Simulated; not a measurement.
# CHBe (doublet): wave-function methods side by side at angle Be2–C1–H3 = 105.5°, 6-31G

Aim: climb from Hartree-Fock through coupled cluster and multireference methods for CHBe (doublet) at one geometry and basis, and see what each rung misses.

The runs use an electronic-structure code, Gaussian basis; 6-31G, core rule «outside noble gas», up to 2 orbitals frozen.

To be run: UHF; CCSD(T) on ROHF; CCSD(T) on UHF; BCCD(T) on ROHF; CISD; CCSDT(Q) on ROHF; CCSDT(Q) on UHF; CCSDTQ on ROHF; CCSDTQ on UHF; CASSCF and MRCISD+Q, 3 electrons in 3 orbitals; CASSCF and NEVPT2, 3 electrons in 3 orbitals; Full CI.

27 further runs of the same task are left out: 15 for a known fault of the program, 12 that didn't finish.

## Step 1: The system

The geometry derives from a PBE0/def2-TZVP stationary point (not a proven minimum). One angle is set to the value named; bond lengths are kept.

3 atoms, charge 0, spin multiplicity 2.

Atoms are counted from 1 here; the program's logs count them from 0.

Bond lengths: C1–Be2 1.624 Å, C1–H3 1.082 Å. Angles: Be2–C1–H3 105.5°.

Coordinates:

```xyz
3

C    -0.43212    0.00000    0.48948
Be    0.55100    0.00000   -0.80339
H     0.22262    0.00000    1.35052
```

## Step 2: UHF

in.yaml

```yaml
crystal:
  periodic: [false, false, false]
  atoms:
    - {symbol: C, position_ang: [-0.432121, 0.000000, 0.489481]}
    - {symbol: Be, position_ang: [0.550997, 0.000000, -0.803385]}
    - {symbol: H, position_ang: [0.222625, 0.000000, 1.350517]}
basis:
  gaussian: {orbitals: 6-31G}
magnetization: {spin_polarized: true, initial_magnetization: 1}
hamiltonian: {xc: hf}
output: {orbitals: {seedname: orbitals}}
```

The run is started by

```console
dft run in.yaml --threads 1 --pin off --events-out ev --progress --plain --max-ram 2393MiB
```

The runs that follow: CCSD(T) on ROHF; CCSD(T) on UHF; BCCD(T) on ROHF; CISD; CCSDT(Q) on ROHF; CCSDT(Q) on UHF; CCSDTQ on ROHF; CCSDTQ on UHF; CASSCF and MRCISD+Q, 3 electrons in 3 orbitals; CASSCF and NEVPT2, 3 electrons in 3 orbitals; Full CI.

**Question.** What will the summary of the whole plan be? Wanted: FCI below the RHF energy; RMP2 from FCI; UMP2 from FCI; RCCSD from FCI; RCCSD(T) from FCI; UCCSD(T) from FCI; RCCSDT(Q) from FCI; UCCSDT(Q) from FCI; NEVPT2 pair from FCI.

As calculated:

```
                         quantity                                                             value
         FCI below the RHF energy                                                        -4.0619 eV
                    RMP2 from FCI                                                     +116.9 kJ/mol
                    UMP2 from FCI                                                      +61.5 kJ/mol
                   RCCSD from FCI                                                      +21.0 kJ/mol
                RCCSD(T) from FCI                                                       +2.5 kJ/mol
                UCCSD(T) from FCI                                                       +5.6 kJ/mol
               RCCSDT(Q) from FCI                                                       -0.2 kJ/mol
               UCCSDT(Q) from FCI                                                       +0.2 kJ/mol
             NEVPT2 pair from FCI                                                      +58.7 kJ/mol
           MRCISD+Q pair from FCI                                                       +6.5 kJ/mol
levels within 1 kcal/mol (43 meV)  RCCSD(T), RCCSDT, UCCSDT, RCCSDT(Q), UCCSDT(Q), RCCSDTQ, UCCSDTQ
                    T1 diagnostic                                                             0.183
   effectively unpaired electrons                                                              2.04
```

RCCSD(T) misses by +2.5 kJ/mol, 0.6 % of the correlation energy. CCSD(T) misses by +2.5 kJ/mol on the restricted determinant and by +5.6 kJ/mol on the unrestricted one; the two need not hold the same state or core. The occupations show strong static correlation (2.0 unpaired electrons where one determinant has 1). Coupled cluster on one determinant still stays close here. Of the multireference levels listed MRCISD+Q pair comes nearest in total energy (+6.5 kJ/mol), which doesn't show that its space is the better one. Coupled cluster took another determinant than the lowest Hartree-Fock one. These misses are within one basis, not against nature; the frozen cores of restricted and unrestricted runs differ, which can shift their rows.

Run times: 12 timed runs behind this (inputs of 3 atoms) took 0.24 to 17 s of wall time each (median 0.81 s), on one thread of AMD EPYC 9B45. Among them: BCCD(T)/6-31G, 0.63 s; CCSD(T)/6-31G (2 runs), 0.75 to 0.78 s each; CCSDT(Q)/6-31G (2 runs), 1.8 to 2.1 s each; CCSDTQ/6-31G (2 runs), 16 to 17 s each. This isn't a like-for-like benchmark. The hosts were shared, so the times are rough. The program was a development build.
